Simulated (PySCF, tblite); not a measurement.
**C3H2Cl3GaN2OSe, a complex of two parts: infrared bands, NMR shifts, interaction energy and electronic excitations**

Wanted: the infrared bands, NMR shifts, interaction energy and electronic excitations for `O=Cc1c[se]nn1` with `[Cl][Ga]([Cl])[Cl]`.

Programs: tblite 0.8.0 and PySCF 2.14.0. All values are calculated, for the isolated system unless a continuum is named. Atoms count from 0, parts from 1.

## (1) The system as given

13 atoms, charge 0, multiplicity 1; geometry: rigid parts in contact. Parts: 1 = atoms 0–8, `O=Cc1c[se]nn1`, charge 0; 2 = atoms 9–12, `[Cl][Ga]([Cl])[Cl]`, charge 0.

## (2) Bringing the parts together with GFN2-xTB

The job: settings as JSON, then the geometry in Å.

```
{"job": {"kind": "dock", "xc": "GFN2-xTB", "basis": "xTB"}, "charge": 0, "multiplicity": 1, "parts": [{"atoms": "0-8", "charge": 0, "multiplicity": 1}, {"atoms": "9-12", "charge": 0, "multiplicity": 1}]}
O     -2.296498     0.434465     0.519044
C     -1.543384    -0.316043    -0.044488
C     -0.090377    -0.158475    -0.094735
C      0.636685     0.863072     0.501333
Se     2.410719     0.644324     0.169071
N      1.892895    -0.873754    -0.777309
N      0.674120    -1.047064    -0.761828
H     -1.894538    -1.211593    -0.586478
H      0.210378     1.665068     1.075390
Cl    -4.675515     0.170049     3.002594
Ga    -3.294364    -1.339473     2.582150
Cl    -3.680557    -2.700083     1.045207
Cl    -1.532102    -1.491599     3.693303
```

Level: GFN2-xTB search for minima from random contacts, gas phase.

On the command line:

```console
OMP_NUM_THREADS=1 python cluster_run.py task.json out
```

This one command runs all jobs of the session in turn.

Standard output:

```text
step      E/eV     max force
  0    -966.59663    0.992
  1    -966.60771    1.005
  2    -966.62353    0.612
  3    -966.67420    0.879
  4    -966.72768    1.090
  5    -966.77264    0.735
  6    -966.79589    0.535
  7    -966.82661    0.325
  8    -966.83303    0.372
  9    -966.84577    0.357
 10    -966.85304    0.356
 11    -966.86105    0.311
 12    -966.86854    0.375
 13    -966.87714    0.312
 14    -966.88306    0.160
 15    -966.88667    0.182
 16    -966.88872    0.120
 17    -966.89017    0.105
 18    -966.89165    0.113
 19    -966.89331    0.139
 20    -966.89539    0.151
 21    -966.89854    0.169
 22    -966.90313    0.192
 23    -966.90839    0.229
 24    -966.91285    0.189
 25    -966.91599    0.144
 26    -966.91848    0.137
 27    -966.92112    0.129
 28    -966.92359    0.171
 29    -966.92582    0.192
 30    -966.92829    0.211
 31    -966.93156    0.222
 32    -966.93556    0.190
 33    -966.93976    0.190
 34    -966.94385    0.197
 35    -966.94806    0.195
 36    -966.95213    0.229
 37    -966.95558    0.169
 38    -966.95882    0.155
 39    -966.96236    0.217
 40    -966.96555    0.255
 41    -966.96943    0.213
 42    -966.97189    0.089
 43    -966.97276    0.100
 44    -966.97369    0.106
 45    -966.97543    0.131
 46    -966.97819    0.163
 47    -966.98169    0.153
 48    -966.98496    0.272
 49    -966.98782    0.207
 50    -966.99254    0.258
 51    -966.99752    0.159
 52    -967.00073    0.176
 53    -967.00406    0.162
 54    -967.00673    0.150
 55    -967.01035    0.218
 56    -967.01231    0.369
 57    -967.01835    0.161
 58    -967.02458    0.211
 59    -967.03179    0.238
 60    -967.03765    0.244
 61    -967.04422    0.275
 62    -967.04911    0.161
 63    -967.05363    0.192
 64    -967.05621    0.183
 65    -967.06083    0.186
 66    -967.06588    0.216
 67    -967.07118    0.218
 68    -967.07624    0.201
 69    -967.08092    0.149
 70    -967.08441    0.141
 71    -967.08721    0.130
 72    -967.08969    0.176
 73    -967.09357    0.228
 74    -967.10028    0.240
 75    -967.10698    0.213
 76    -967.11134    0.158
 77    -967.11274    0.185
 78    -967.11443    0.102
 79    -967.11541    0.090
 80    -967.11720    0.090
 81    -967.11840    0.085
 82    -967.12009    0.109
 83    -967.12278    0.124
 84    -967.12606    0.116
 85    -967.12811    0.098
 86    -967.12879    0.077
 87    -967.12913    0.074
 88    -967.12956    0.070
 89    -967.13005    0.048
 90    -967.13053    0.052
 91    -967.13098    0.058
 92    -967.13145    0.058
 93    -967.13199    0.055
 94    -967.13262    0.058
 95    -967.13333    0.055
 96    -967.13402    0.050
 97    -967.13457    0.051
 98    -967.13504    0.056
 99    -967.13545    0.047
100    -967.13581    0.052
101    -967.13615    0.050
102    -967.13649    0.055
103    -967.13689    0.067
104    -967.13734    0.060
105    -967.13775    0.037
106    -967.13803    0.036
107    -967.13826    0.038
108    -967.13857    0.051
109    -967.13904    0.064
110    -967.13972    0.070
111    -967.14060    0.077
112    -967.14168    0.107
113    -967.14300    0.133
114    -967.14484    0.163
115    -967.14730    0.145
116    -967.15122    0.241
117    -967.15496    0.263
118    -967.16005    0.203
119    -967.16307    0.123
120    -967.16519    0.111
121    -967.16684    0.104
122    -967.16901    0.102
123    -967.17051    0.117
124    -967.17225    0.117
125    -967.17449    0.099
126    -967.17608    0.070
127    -967.17698    0.054
128    -967.17757    0.061
129    -967.17841    0.071
130    -967.17958    0.084
131    -967.18052    0.082
132    -967.18140    0.067
133    -967.18214    0.066
134    -967.18271    0.053
135    -967.18298    0.034
136    -967.18308    0.020
137    -967.18312    0.012

distinct minima (kcal/mol above the one taken): 0.00 2.85 4.13
by PBE0-D3(BJ)/def2-SVP single points: 0.00 1.06 4.21
binding energy -26.203 kcal/mol
```

Step by step:

```csv
step,energy from step 0 (eV),largest force (eV/Å)
0,0.0000,0.9916
5,-0.1760,0.7359
10,-0.2564,0.3568
15,-0.2900,0.1825
20,-0.2988,0.1511
25,-0.3194,0.1440
30,-0.3317,0.2107
35,-0.3514,0.1948
40,-0.3689,0.2552
45,-0.3788,0.1307
50,-0.3959,0.2581
55,-0.4137,0.2178
60,-0.4410,0.2432
65,-0.4642,0.1859
70,-0.4878,0.1405
75,-0.5104,0.2133
80,-0.5206,0.0897
85,-0.5315,0.0982
90,-0.5339,0.0519
95,-0.5367,0.0556
100,-0.5392,0.0515
105,-0.5411,0.0374
110,-0.5431,0.0702
115,-0.5507,0.1446
120,-0.5686,0.1103
125,-0.5779,0.0990
130,-0.5829,0.0840
135,-0.5864,0.0340
137,-0.5865,0.0115
```

Distances of close pairs at the start and the end, largest changes first:

```csv
bond,before (Å),after (Å),change (Å)
O0–Ga10,2.898,2.196,-0.702
Cl9–Ga10,2.089,2.121,+0.033
Ga10–Cl12,2.089,2.121,+0.032
C1–C2,1.462,1.433,-0.029
O0–C1,1.203,1.225,+0.022
Se4–N5,1.862,1.877,+0.014
C3–Se4,1.818,1.804,-0.014
C2–C3,1.388,1.399,+0.010
```

Contacts between the parts in the structure taken on (a selection, picked against the atoms' radii; other short pairs can be missing):

```csv
atoms,distance (Å),kind (by distance and angle),angle (°)
Ga10···O0,2.20,coordination,–
```

Minima and a leading contact of each: 0.00 kcal/mol, Ga10···O0 2.20 Å (coordination); 2.85 kcal/mol, Ga10···N6 2.25 Å (coordination); 4.13 kcal/mol, Ga10···N6 2.31 Å (coordination).

## (3) Harmonic vibrations: GFN2-xTB

The job: settings as JSON, then the geometry in Å.

```
{"job": {"kind": "ir", "xc": "GFN2-xTB", "basis": "xTB"}, "charge": 0, "multiplicity": 1, "parts": [{"atoms": "0-8", "charge": 0, "multiplicity": 1}, {"atoms": "9-12", "charge": 0, "multiplicity": 1}]}
O     -2.171877    -1.421787     0.474298
C     -1.298444    -1.206520    -0.357784
C     -0.164599    -0.344755    -0.194525
C      0.170274     0.402491     0.939579
Se     1.688912     1.333017     0.651472
N      1.672239     0.549595    -1.053866
N      0.713324    -0.194600    -1.215767
H     -1.353682    -1.702764    -1.339745
H     -0.395329     0.421804     1.857921
Cl    -3.101571     1.220565     2.098317
Ga    -2.952348    -0.865962     2.450632
Cl    -4.683445    -2.032516     2.395179
Cl    -1.305992    -1.519675     3.617544
```

Method: GFN2-xTB harmonic vibrations, gas phase.

Standard output:

```text
mode    cm-1     km/mol
  1      10.7      1.63
  2      31.3      0.32
  3      43.2      0.84
  4      61.7      0.16
  5      91.5      3.28
  6     101.7      3.08
  7     107.8     11.48
  8     115.7      2.91
  9     142.5     35.84
 10     154.0     10.75
 11     213.6     13.94
 12     249.0     26.76
 13     304.8      0.91
 14     344.7     12.31
 15     359.8     53.49
 16     385.9     52.17
 17     451.1      0.48
 18     472.1      0.92
 19     575.1      6.61
 20     626.9      0.98
 21     737.1     12.15
 22     767.7     94.02
 23     809.8      4.35
 24     900.7      1.76
 25     990.0     18.50
 26    1061.4      3.02
 27    1244.7      8.30
 28    1337.2     15.95
 29    1394.1    260.24
 30    1496.7    418.18
 31    1634.5    666.55
 32    2852.7     16.68
 33    3065.9     28.36
```

The strongest bands and the atoms that carry them:

```csv
cm⁻¹,km/mol,atoms
360,53.5,"Ga10 41 %, Cl9 29 %, Cl12 29 %"
386,52.2,"Cl11 48 %, Ga10 42 %"
768,94.0,"N5 38 %, N6 21 %, C1 20 %, C3 11 %"
1394,260.2,"C2 65 %, C3 13 %, C1 10 %"
1497,418.2,"N6 46 %, N5 45 %"
1634,666.5,"C1 60 %, O0 32 %"
```

Strongest bands of the parts alone (cm⁻¹, km/mol): part 1: 1393 (189), 1470 (309), 1747 (400); part 2: 105 (9), 399 (45), 400 (45). Tight-binding stretches of bonds to Ge, As and heavier atoms can be hundreds of cm⁻¹ off.

On forming the cluster at 298.15 K and 1 atm (harmonic, kcal/mol): zero-point energy +0.40, all enthalpy terms beyond the electronic energy +1.00, −TΔS +11.24.

## (4) NMR shieldings: PBE0/pcSseg-1

Same as in step 3 but for these lines:

```diff
@@ -1,2 +1,2 @@
-{"job": {"kind": "ir", "xc": "GFN2-xTB", "basis": "xTB"}, "charge": 0, "multiplicity": 1, "parts": [{"atoms": "0-8", "charge": 0, "multiplicity": 1}, {"atoms": "9-12", "charge": 0, "multiplicity": 1}]}
+{"job": {"kind": "nmr", "xc": "PBE0", "basis": "pcSseg-1"}, "charge": 0, "multiplicity": 1, "parts": [{"atoms": "0-8", "charge": 0, "multiplicity": 1}, {"atoms": "9-12", "charge": 0, "multiplicity": 1}]}
 O     -2.171877    -1.421787     0.474298
```

With the program's defaults for keys left out, this is: GIAO PBE0/pcSseg-1 NMR shielding, non-relativistic, gas phase.

Standard output:

```text
coarse grid: 69600 points
cycle   1  E = -6005.2950590675  dE =  3.844e-01  |g| = 1.451e+00  |ddm| = 4.201e+00
cycle   2  E = -6004.9332728519  dE =  3.618e-01  |g| = 1.985e+00  |ddm| = 2.358e+00
cycle   3  E = -6005.4811168218  dE = -5.478e-01  |g| = 4.561e-01  |ddm| = 1.811e+00
cycle   4  E = -6005.5154706561  dE = -3.435e-02  |g| = 1.554e-01  |ddm| = 4.462e-01
cycle   5  E = -6005.5188829347  dE = -3.412e-03  |g| = 3.631e-02  |ddm| = 1.456e-01
cycle   6  E = -6005.5190757560  dE = -1.928e-04  |g| = 1.830e-02  |ddm| = 4.713e-02
cycle   7  E = -6005.5191554879  dE = -7.973e-05  |g| = 5.702e-03  |ddm| = 2.249e-02
cycle   8  E = -6005.5191615916  dE = -6.104e-06  |g| = 8.109e-04  |ddm| = 5.802e-03
final grid: 139168 points
cycle   9  E = -6005.5192456709  dE =  1.557e-07  |g| = 1.398e-03  |ddm| = 2.764e-03
cycle  10  E = -6005.5192446060  dE =  1.065e-06  |g| = 2.620e-03  |ddm| = 2.921e-03
cycle  11  E = -6005.5192460928  dE = -1.487e-06  |g| = 2.765e-04  |ddm| = 1.972e-03
cycle  12  E = -6005.5192461097  dE = -1.694e-08  |g| = 4.908e-05  |ddm| = 2.652e-04
cycle  13  E = -6005.5192461102  dE = -4.929e-10  |g| = 1.086e-05  |ddm| = 5.689e-05
converged SCF energy = -6005.5192461102

GIAO shielding tensors (ppm)
atom      isotropic    diamagn.    paramagn.     s11        s22        s33       span
  0 O     -191.153     400.724    -591.877   -640.125   -270.645    337.311    977.435
  1 C       -7.212     247.171    -254.383    -71.750    -50.648    100.762    172.512
  2 C       28.506     260.162    -231.657    -19.193     52.113     52.598     71.791
  3 C        3.538     259.101    -255.564   -141.791      2.556    149.848    291.639
  4 Se     256.538    2998.758   -2742.220   -927.576    829.396    867.794   1795.370
  5 N     -244.636     317.782    -562.418   -610.131   -174.861     51.083    661.214
  6 N     -223.988     327.744    -551.733   -637.600   -196.132    161.767    799.367
  7 H       21.055      27.777      -6.722     17.107     21.618     24.441      7.334
  8 H       20.416      33.740     -13.324     11.477     17.593     32.180     20.702
  9 Cl     925.680    1149.274    -223.594    843.995    884.602   1048.444    204.449
 10 Ga    1444.054    2637.335   -1193.280   1161.592   1528.083   1642.489    480.898
 11 Cl     924.115    1146.560    -222.445    834.762    889.804   1047.780    213.017
 12 Cl     923.192    1148.965    -225.772    845.566    882.586   1041.425    195.859

== part 1 alone, relaxed ==
coarse grid: 43240 points
cycle   1  E = -2700.6927198310  dE =  4.792e-01  |g| = 1.039e+00  |ddm| = 3.416e+00
cycle   2  E = -2700.2476695757  dE =  4.451e-01  |g| = 1.725e+00  |ddm| = 3.137e+00
cycle   3  E = -2700.8122090397  dE = -5.645e-01  |g| = 3.349e-01  |ddm| = 2.669e+00
cycle   4  E = -2700.8295350948  dE = -1.733e-02  |g| = 1.165e-01  |ddm| = 3.187e-01
cycle   5  E = -2700.8308059937  dE = -1.271e-03  |g| = 6.903e-02  |ddm| = 1.766e-01
cycle   6  E = -2700.8320758970  dE = -1.270e-03  |g| = 1.470e-02  |ddm| = 7.926e-02
cycle   7  E = -2700.8321118445  dE = -3.595e-05  |g| = 5.213e-03  |ddm| = 1.714e-02
cycle   8  E = -2700.8321182035  dE = -6.359e-06  |g| = 1.488e-03  |ddm| = 5.734e-03
final grid: 90640 points
cycle   9  E = -2700.8321544960  dE =  1.513e-06  |g| = 3.002e-03  |ddm| = 3.981e-03
cycle  10  E = -2700.8321466583  dE =  7.838e-06  |g| = 6.525e-03  |ddm| = 8.426e-03
cycle  11  E = -2700.8321564876  dE = -9.829e-06  |g| = 5.078e-04  |ddm| = 6.153e-03
cycle  12  E = -2700.8321565566  dE = -6.905e-08  |g| = 6.963e-05  |ddm| = 5.216e-04
cycle  13  E = -2700.8321565575  dE = -9.031e-10  |g| = 1.476e-05  |ddm| = 7.873e-05
converged SCF energy = -2700.8321565575

GIAO shielding tensors (ppm)
atom      isotropic    diamagn.    paramagn.     s11        s22        s33       span
  0 O     -339.373     398.932    -738.305   -983.864   -423.251    388.995   1372.859
  1 C       -1.488     242.426    -243.913    -92.091     -7.648     95.276    187.367
  2 C       26.157     256.344    -230.187    -22.135     47.588     53.019     75.154
  3 C       20.564     253.883    -233.319   -109.640     20.843    150.489    260.129
  4 Se     291.744    2998.167   -2706.422   -971.601    873.072    973.762   1945.363
  5 N     -249.233     316.466    -565.700   -623.158   -180.128     55.586    678.743
  6 N     -227.272     325.581    -552.853   -653.271   -192.548    164.002    817.273
  7 H       20.662      26.412      -5.750     18.149     21.199     22.639      4.490
  8 H       21.972      30.568      -8.596     17.418     20.138     28.358     10.940

== part 2 alone, relaxed ==
coarse grid: 26368 points
cycle   1  E = -3304.5230860781  dE = -1.170e-01  |g| = 1.112e+00  |ddm| = 2.343e+00
cycle   2  E = -3304.3705091129  dE =  1.526e-01  |g| = 1.485e+00  |ddm| = 1.700e+00
cycle   3  E = -3304.6548537674  dE = -2.843e-01  |g| = 8.462e-02  |ddm| = 1.135e+00
cycle   4  E = -3304.6563346555  dE = -1.481e-03  |g| = 3.312e-02  |ddm| = 1.165e-01
cycle   5  E = -3304.6566436841  dE = -3.090e-04  |g| = 2.727e-03  |ddm| = 3.721e-02
cycle   6  E = -3304.6566456052  dE = -1.921e-06  |g| = 9.612e-04  |ddm| = 3.573e-03
final grid: 48528 points
cycle   7  E = -3304.6566745971  dE = -1.180e-07  |g| = 7.735e-04  |ddm| = 1.814e-03
cycle   8  E = -3304.6566746353  dE = -3.820e-08  |g| = 6.154e-04  |ddm| = 1.351e-03
cycle   9  E = -3304.6566747020  dE = -6.670e-08  |g| = 9.385e-05  |ddm| = 6.228e-04
cycle  10  E = -3304.6566747036  dE = -1.609e-09  |g| = 8.147e-06  |ddm| = 7.575e-05
cycle  11  E = -3304.6566747036  dE = -1.728e-11  |g| = 1.299e-06  |ddm| = 6.330e-06
converged SCF energy = -3304.6566747036

GIAO shielding tensors (ppm)
atom      isotropic    diamagn.    paramagn.     s11        s22        s33       span
  0 Cl     862.269    1148.174    -285.905    717.711    853.727   1015.369    297.659
  1 Ga    1341.455    2639.538   -1298.083   1092.065   1464.959   1467.340    375.275
  2 Cl     861.824    1148.178    -286.355    717.517    853.027   1014.926    297.409
  3 Cl     862.716    1148.170    -285.453    717.912    854.440   1015.798    297.886
```

It took 2.2 min on 1 thread of Intel Xeon Platinum 8488C, shared host; peak memory 1.6 GiB.

The references, computed at this level on geometries of the same kind, shield at (ppm): 1H TMS 31.72, 13C TMS 186.9, 15N NH3 267.7, 17O H2O 336.1, 77Se Me2Se 1758, 35Cl HCl 950. Their shielding less the atom's gives the shift. The references are single molecules in the gas phase, so shifts against H2O, NH3, PH3, H3PO4 or CFCl3 are not on the usual liquid scales and can be off by tens of ppm.

```csv
atoms,environment,σ (ppm),δ (ppm)
C1,"carbon bonded to C, O, H",-7.2,194.1
C3,"carbon bonded to C, Se, H",3.5,183.4
C2,"carbon bonded to 2 C, N",28.5,158.4
H8,"hydrogen on a carbon bonded to C, Se",20.42,11.30
H7,"hydrogen on a carbon bonded to C, O",21.06,10.66
O0,,-191.2,527.2
Se4,"selenium bonded to C, N",257,1502
N5,"nitrogen bonded to N, Se",-244.6,512.4
N6,"nitrogen bonded to C, N",-224.0,491.7
Cl12,chlorine bonded to Ga,923,27
Cl11,chlorine bonded to Ga,924,26
Cl9,chlorine bonded to Ga,926,24
Ga10,,1444,–
```

Charges from the same density, by scheme (e):

```csv
atoms,Mulliken,IAO,Hirshfeld,ESP fit
O0,-0.48,-0.36,-0.16,-0.33
C1,0.45,0.27,0.16,0.20
C2,0.02,-0.02,0.00,0.46
C3,-0.25,-0.27,-0.05,-0.35
Se4,0.46,0.54,0.28,0.34
N5,-0.24,-0.25,-0.10,-0.14
N6,-0.18,-0.07,-0.06,-0.31
Cl9,-0.40,-0.33,-0.20,-0.25
Ga10,1.05,0.76,0.41,0.54
Cl11,-0.36,-0.30,-0.19,-0.22
Cl12,-0.40,-0.33,-0.20,-0.25
```

Mayer bond orders: O0–C1 1.71, C1–C2 1.09, C2–C3 1.29, C3–Se4 1.43, Se4–N5 1.04, N5–N6 1.67, N6–C2 1.16, Cl9–Ga10 0.90, Ga10–Cl11 0.98, Ga10–Cl12 0.90.

Ring of atoms C2, C3, Se4, N5, N6: NICS(0) -11.3, NICS(1) -12.2, NICS(1)zz -27.3 ppm (means of both faces).

Against the parts alone, each relaxed by itself:

```csv
atom,σ alone (ppm),σ in the cluster,shift on binding (ppm)
O0,-339.37,-191.15,-148.22
Ga10,1341.45,1444.05,-102.60
Cl9,862.27,925.68,-63.41
Cl11,861.82,924.12,-62.29
Cl12,862.72,923.19,-60.48
H8,21.97,20.42,+1.56
H7,20.66,21.06,-0.39
```

(Part 1 of 4 ends here.)
